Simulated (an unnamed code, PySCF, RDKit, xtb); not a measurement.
# CH4BIn+: a search for the lowest isomer, part 2 of 2

Only the formula CH4BIn+ is given (charge +1, odd number of electrons). Aim: find the structure of lowest free energy at 400 K, then its properties.

xtb, the unnamed code and PySCF; isolated molecules. Earlier steps stand in the parts before.

### Step 13. The ranking

Energies in kcal/mol from c554; G adds the thermal terms to the CCSD(T)/def2-SVP + MP2/def2-TZVPP - MP2/def2-SVP energy.

```csv
label,SMILES,spin,PBE0-D3(BJ)/def2-SVP,HF/def2-SVP,MP2/def2-SVP,CCSD(T)/def2-SVP + MP2/def2-TZVPP - MP2/def2-SVP,G,share at equilibrium,T1
c554,[CH3][BH][In] ‡,doublet,0.0,0.0,0.0,0.0,0.0,99.8 %,0.012
c452,[BH2][CH2][In] ‡,doublet,9.5,4.7,9.1,5.6,4.8,0.2 %,0.015
c228ar,[BH][CH2][InH+],doublet,42.5,41.7,37.6,42.2,39.7,< 0.1 %,0.015
```

‡ marks the bonded skeleton alone, with all bonds drawn single: no Lewis structure was assigned that passes a check against the bond lengths.

Lowest found: c554, `[CH3][BH][In]` ‡, a doublet of point group C1. Bond lengths: C1–B2 1.518 Å, B2–In3 2.649 Å, C1–H4 1.107 Å, B2–H5 1.204 Å, C1–H6 1.098 Å, C1–H7 1.112 Å. Angles: C1–B2–In3 120.5°, C1–B2–H5 134.4°, In3–B2–H5 105.1°, B2–C1–H4 109.0°, B2–C1–H6 119.2°, B2–C1–H7 104.8°, H4–C1–H6 109.8°, H4–C1–H7 104.5°, H6–C1–H7 108.4°.

```xyz
7

C     0.4001    0.3653   -0.7655
B    -0.3313   -0.6874    0.0471
In   -2.9727   -0.6407    0.2392
H     1.2799    0.7160   -0.1918
H     0.0120   -1.6588    0.6705
H    -0.1590    1.2267   -1.1534
H     0.8324   -0.1896   -1.6270
```

‡ marks the bonded skeleton alone, with all bonds drawn single: no Lewis structure was assigned that passes a check against the bond lengths.

### Step 14. Density, orbitals and dipole (PBE0/def2-TZVPD)

Contents of input.yaml:

```yaml
crystal:
  periodic: [false, false, false]
  atoms:
    - symbol: C
      position_ang: [0.400080, 0.365259, -0.765527]
    - symbol: B
      position_ang: [-0.331313, -0.687438, 0.047145]
    - symbol: In
      position_ang: [-2.972705, -0.640659, 0.239213]
    - symbol: H
      position_ang: [1.279891, 0.716026, -0.191815]
    - symbol: H
      position_ang: [0.011987, -1.658762, 0.670507]
    - symbol: H
      position_ang: [-0.158987, 1.226741, -1.153400]
    - symbol: H
      position_ang: [0.832378, -0.189597, -1.627032]
basis:
  gaussian: {orbitals: def2-TZVPD}
total_charge: 1
magnetization: {spin_polarized: true, initial_magnetization: 1}
hamiltonian: {xc: pbe0}
output: {forces: true, orbitals: {seedname: orbitals}}
```

Launch:

```
$ dft run input.yaml --threads 1 --pin off --max-ram 2610MiB --events-out events.jsonl --progress --plain --runs-dir runs
```

The program printed, shortened:

```text
Warning: RAYON_NUM_THREADS=1 ignored (pool sized by the plan → 1); use --threads N
Functional definition: PBE0
  name "PBE0"
[...]
1056 factors; their error is unknown
[...]
mean field -6942.94153565 eV, -255.1483953403 hartree, gradient 5.6e-5 eV, S^2 0.758532; 0 other end points of the search recorded, 0 dependent functions left out
[...]
reference -6942.94156818 eV, -255.1483965356 hartree; 18, 17 occupied and 148, 149 virtual orbitals, 1056 factors
[...]
Atom 2 at    -2.972705    -0.640659     0.239213 Å, force     0.010804    -0.003688     0.001075 eV/Å
Atom 3 at     1.279891     0.716026    -0.191815 Å, force    -0.199831    -0.060592    -0.140946 eV/Å
Atom 4 at     0.011987    -1.658762     0.670507 Å, force    -0.095792     0.257696    -0.161938 eV/Å
Atom 5 at    -0.158987     1.226741    -1.153400 Å, force     0.149591    -0.224501     0.101628 eV/Å
Atom 6 at     0.832378    -0.189597    -1.627032 Å, force    -0.087715     0.134587     0.161530 eV/Å
Dipole moment:     0.383530     0.035668    -0.075509 e Å
```

Run time: 19 s. Hardware: 1 thread of Arm Neoverse N1, shared host.

### Step 15. Frequencies after a tight-binding relaxation (GFN2-xTB)

Contents of start.xyz:

```xyz
7
c554
C      0.400080     0.365259    -0.765527
B     -0.331313    -0.687438     0.047145
In    -2.972705    -0.640659     0.239213
H      1.279891     0.716026    -0.191815
H      0.011987    -1.658762     0.670507
H     -0.158987     1.226741    -1.153400
H      0.832378    -0.189597    -1.627032
```

Launch:

```
$ xtb start.xyz --gfn 2 --ohess tight --chrg 1 --uhf 1
```

The program printed, shortened:

```text
[...]
         ::                     SUMMARY                     ::
         :::::::::::::::::::::::::::::::::::::::::::::::::::::
         :: total energy              -6.179357998241 Eh    ::
         :: gradient norm              0.000087264124 Eh/a0 ::
         :: HOMO-LUMO gap              1.218744694699 eV    ::
         ::.................................................::
         :: SCC energy                -6.258202597574 Eh    ::
         :: -> isotropic ES            0.101598737340 Eh    ::
         :: -> anisotropic ES         -0.006886339691 Eh    ::
         :: -> anisotropic XC          0.003281065131 Eh    ::
         :: -> dispersion             -0.003026626336 Eh    ::
         :: repulsion energy           0.078844599333 Eh    ::
         :: add. restraining           0.000000000000 Eh    ::
         :: total charge               1.000000000000 e     ::
         :::::::::::::::::::::::::::::::::::::::::::::::::::::
[...]
          | TOTAL ENERGY               -6.179357998241 Eh   |
          | TOTAL ENTHALPY             -6.128027559485 Eh   |
          | TOTAL FREE ENERGY          -6.165137953170 Eh   |
          | GRADIENT NORM               0.000087263078 Eh/α |
[...]
```

### Step 16. Electronic excitations (TD-CAM-B3LYP/def2-SVPD)

start.xyz, as its differences from that of step 15:

```diff
@@ -1,3 +1,3 @@
 7
-c554
+CH4BIn
 C      0.400080     0.365259    -0.765527
```

Contents of job.py:

```python
# CH4BIn
from pyscf import gto, dft, tdscf

system = gto.M(
    atom='start.xyz',
    basis='def2-svpd',
    charge=1,
    spin=1,
    verbose=3,
    ecp={'In': 'def2-svp'},
    max_memory=1860,
)

calc0 = dft.UKS(system, xc='cam-b3lyp')
calc0 = calc0.density_fit(auxbasis='def2-universal-jkfit')
calc0.grids.level = 2
calc0.max_cycle = 100
calc0.kernel()
if not calc0.converged:
    calc0 = calc0.newton().run(calc0.mo_coeff, calc0.mo_occ)

energy = calc0.e_tot
print('Final energy', energy)

td = calc0.TDA()
td.nstates = 5
td.kernel()
td.analyze()
roots = td.e * 27.211386
osc = td.oscillator_strength()
print('state   eV      nm      f')
for i, (w, f) in enumerate(zip(roots, osc), 1):
    print('%3d %9.4f %8.1f %9.5f' % (i, w, 1239.842 / w, f))
```

Launch:

```
$ OMP_NUM_THREADS=1 python job.py
```

The program printed:

```text
WARN: HOMO -0.556162708403882 >= LUMO -0.556162708403884

converged SCF energy = -255.092036052202  <S^2> = 0.75965858  2S+1 = 2.0096354
Final energy -255.09203605220205
Excitation energies (eV)
[1.70452568 2.71633958 3.49693431 4.69392864 5.33194512]

** Excitation energies and oscillator strengths **
state   eV      nm      f
  1    1.7045    727.4   0.00056
  2    2.7163    456.4   0.00778
  3    3.4969    354.6   0.01163
  4    4.6939    264.1   0.00204
  5    5.3319    232.5   0.01113
```

The roots found:

```
excited state  energy (eV)  strength
            1        1.705    0.0006
            2        2.716    0.0078
            3        3.497    0.0116
            4        4.694    0.0020
            5        5.332    0.0111
```

### Step 17. One electron fewer at the same geometry (PBE0/def2-TZVPD)

Contents of input.yaml:

```yaml
crystal:
  periodic: [false, false, false]
  atoms:
    - {symbol: C, position_ang: [0.400080, 0.365259, -0.765527]}
    - {symbol: B, position_ang: [-0.331313, -0.687438, 0.047145]}
    - {symbol: In, position_ang: [-2.972705, -0.640659, 0.239213]}
    - {symbol: H, position_ang: [1.279891, 0.716026, -0.191815]}
    - {symbol: H, position_ang: [0.011987, -1.658762, 0.670507]}
    - {symbol: H, position_ang: [-0.158987, 1.226741, -1.153400]}
    - {symbol: H, position_ang: [0.832378, -0.189597, -1.627032]}
basis:
  gaussian: {orbitals: def2-TZVPD}
total_charge: 2
hamiltonian: {xc: {name: PBE0}}
```

Launch:

```
$ dft run input.yaml --threads 1 --pin off --max-ram 2610MiB --events-out events.jsonl --progress --plain --runs-dir runs
```

The program printed, shortened:

```text
Warning: RAYON_NUM_THREADS=1 ignored (pool sized by the plan → 1); use --threads N
[... 2 set-up lines as earlier in the session ...]
[...]
1056 factors; their error is unknown
[...]
mean field -6929.92771506 eV, -254.6701462548 hartree, gradient 4.6e-5 eV, S^2 0.000000; 0 other end points of the search recorded, 0 dependent functions left out
reference -6929.92774418 eV, -254.6701473248 hartree; 17, 17 occupied and 149, 149 virtual orbitals, 1056 factors
Total energy: -6929.92774418 eV, -254.6701473248 hartree
```

It took 7.8 s on 1 thread of Arm Neoverse N1, shared host.

Difference from the parent: 13.01 eV. Only this spin of the product was run; a higher spin can lie lower.

### Step 18. One electron more at the same geometry (PBE0/def2-TZVPD)

input.yaml, as its differences from that of step 17:

```diff
@@ -11,4 +11,7 @@
 basis:
-  gaussian: {orbitals: def2-TZVPD}
-total_charge: 2
-hamiltonian: {xc: {name: PBE0}}
+  gaussian:
+    orbitals: def2-TZVPD
+hamiltonian:
+  xc: {name: PBE0}
+scf:
+  lower_state_search: "off"
```

Launch:

```
$ dft run input.yaml --threads 1 --pin off --max-ram 2610MiB --events-out events.jsonl --progress --plain --runs-dir runs
```

The program printed, shortened:

```text
Warning: RAYON_NUM_THREADS=1 ignored (pool sized by the plan → 1); use --threads N
[... 2 set-up lines as earlier in the session ...]
[...]
1056 factors; their error is unknown
[...]
mean field -6949.03374812 eV, -255.3722800190 hartree, gradient 8.0e-6 eV, S^2 0.000000; 0 other end points of the search recorded, 0 dependent functions left out
reference -6949.03378673 eV, -255.3722814382 hartree; 18, 18 occupied and 148, 148 virtual orbitals, 1056 factors
Total energy: -6949.03378673 eV, -255.3722814382 hartree
Checks for a lower state left out: stability, starts, cluster_reference, orbital_swaps, neighbouring_geometries, increment
```

Wall time 4.8 s (1 thread of Arm Neoverse N1, shared host).

Parent less the species with the added electron: 6.09 eV.

### Step 19. The quartet at the same geometry (PBE0/def2-TZVPD)

input.yaml, as its differences from that of step 18:

```diff
@@ -13,5 +13,7 @@
     orbitals: def2-TZVPD
+total_charge: 1
+magnetization:
+  spin_polarized: true
+  initial_magnetization: 3
 hamiltonian:
   xc: {name: PBE0}
-scf:
-  lower_state_search: "off"
```

Launch:

```
$ dft run input.yaml --threads 1 --pin off --max-ram 2610MiB --events-out events.jsonl --progress --plain --runs-dir runs
```

The program printed, shortened:

```text
Warning: RAYON_NUM_THREADS=1 ignored (pool sized by the plan → 1); use --threads N
[... 2 set-up lines as earlier in the session ...]
[...]
1056 factors; their error is unknown
[...]
mean field -6938.32443288 eV, -254.9787199432 hartree, gradient 7.0e-6 eV, S^2 3.753704; 2 other end points of the search recorded, 0 dependent functions left out
reference -6938.32447272 eV, -254.9787214071 hartree; 19, 16 occupied and 147, 150 virtual orbitals, 1056 factors
Total energy: -6938.32447272 eV, -254.9787214071 hartree
```

It took 23 s on 1 thread of Arm Neoverse N1, shared host.

It lies 4.62 eV above the doublet.

### Step 20. Stability of the SCF solution (PBE0/def2-SVP)

Contents of job.py:

```python
# CH4BIn
from pyscf import gto, dft

molecule = gto.M(
    atom='''
C    0.400080   0.365259  -0.765527
B   -0.331313  -0.687438   0.047145
In  -2.972705  -0.640659   0.239213
H    1.279891   0.716026  -0.191815
H    0.011987  -1.658762   0.670507
H   -0.158987   1.226741  -1.153400
H    0.832378  -0.189597  -1.627032
''',
    max_memory=1860,
    basis='def2-svp',
    ecp={'In': 'def2-svp'},
    verbose=3,
    charge=1,
    spin=1,
)

myscf = dft.UKS(molecule)
myscf.xc = 'pbe0'
myscf = myscf.density_fit(auxbasis='def2-universal-jkfit')
myscf.max_cycle = 100
myscf.grids.level = 3
myscf.kernel()
if not myscf.converged:
    myscf = myscf.newton().run(myscf.mo_coeff, myscf.mo_occ)

e_final = myscf.e_tot
print('Final energy', e_final)
mo_i, mo_e, stable_i, stable_e = myscf.stability(internal=True, external=True, return_status=True)
print('stable: internal', stable_i, 'external', stable_e)
```

Launch:

```
$ OMP_NUM_THREADS=1 python job.py
```

The program printed:

```text
WARN: HOMO -0.578507264751695 >= LUMO -0.578507264751695

converged SCF energy = -255.073915451989  <S^2> = 0.75794567  2S+1 = 2.00793
Final energy -255.07391545198857
<class 'pyscf.df.df_jk.DFUKS'> wavefunction is stable in the internal stability analysis
<class 'pyscf.df.df_jk.DFUKS'> wavefunction is stable in the real -> complex stability analysis
<class 'pyscf.df.df_jk.DFUKS'> wavefunction has an UHF/UKS -> GHF/GKS instability
stable: internal True external False
```

The stability test raises a flag; for an open shell a flag towards a general spinor solution can be the free rotation of the spin.

### Step 21. Summary of results

What follows sums up all 2 parts.

| quantity | value |
| --- | --- |
| lowest structure found | [CH3][BH][In] ‡, doublet, C1 |
| next finalist | [BH2][CH2][In] ‡, doublet, 4.8 kcal/mol higher in G |
| share at equilibrium, among the finalists | 99.8 % |
| funnel | 28 starts, 10 minima at GFN2-xTB, 5 screening runs, 3 rescued, 3 relaxed, 3 ranked |
| harmonic wavenumbers, lowest and highest (PBE0-D3(BJ)/def2-SVP) | 48 and 3177 cm⁻¹ |
| rotational constants, same geometry | 1.201, 0.07196, 0.06875 cm⁻¹ |
| HOMO energy (highest over α and β) (PBE0/def2-TZVPD) | -10.97 eV |
| LUMO energy (lowest over α and β) (PBE0/def2-TZVPD) | -7.89 eV |
| lowest excitation (TD-CAM-B3LYP/def2-SVPD) | 1.70 eV (f = 0.001) |
| strongest of the states computed, same level | 3.50 eV (f = 0.012) |
| vertical ionisation energy (to the singlet ion of charge +2) | 13.01 eV |
| vertical recombination energy (electron added) | 6.09 eV |
| vertical quartet less doublet | +4.62 eV |

The lowest structure found is `[CH3][BH][In]` ‡. It came from a random start; the drawn patterns missed it. The margin of 4.8 kcal/mol over the next finalist is beyond the usual error of the last level; it says nothing of structures that weren't ranked. PBE0-D3(BJ)/def2-SVP, HF/def2-SVP and MP2/def2-SVP already put its bonding pattern lowest among the structures in one piece. Spin-orbit coupling, which matters for elements this heavy, is left out. The stability test raises a flag; for an open shell a flag towards a general spinor solution can be the free rotation of the spin. Lowest found is not proven lowest: the search is finite, and each finalist counts with one conformer. Patterns outside the rules of the enumeration were met only by chance.

‡ marks the bonded skeleton alone, with all bonds drawn single: no Lewis structure was assigned that passes a check against the bond lengths.
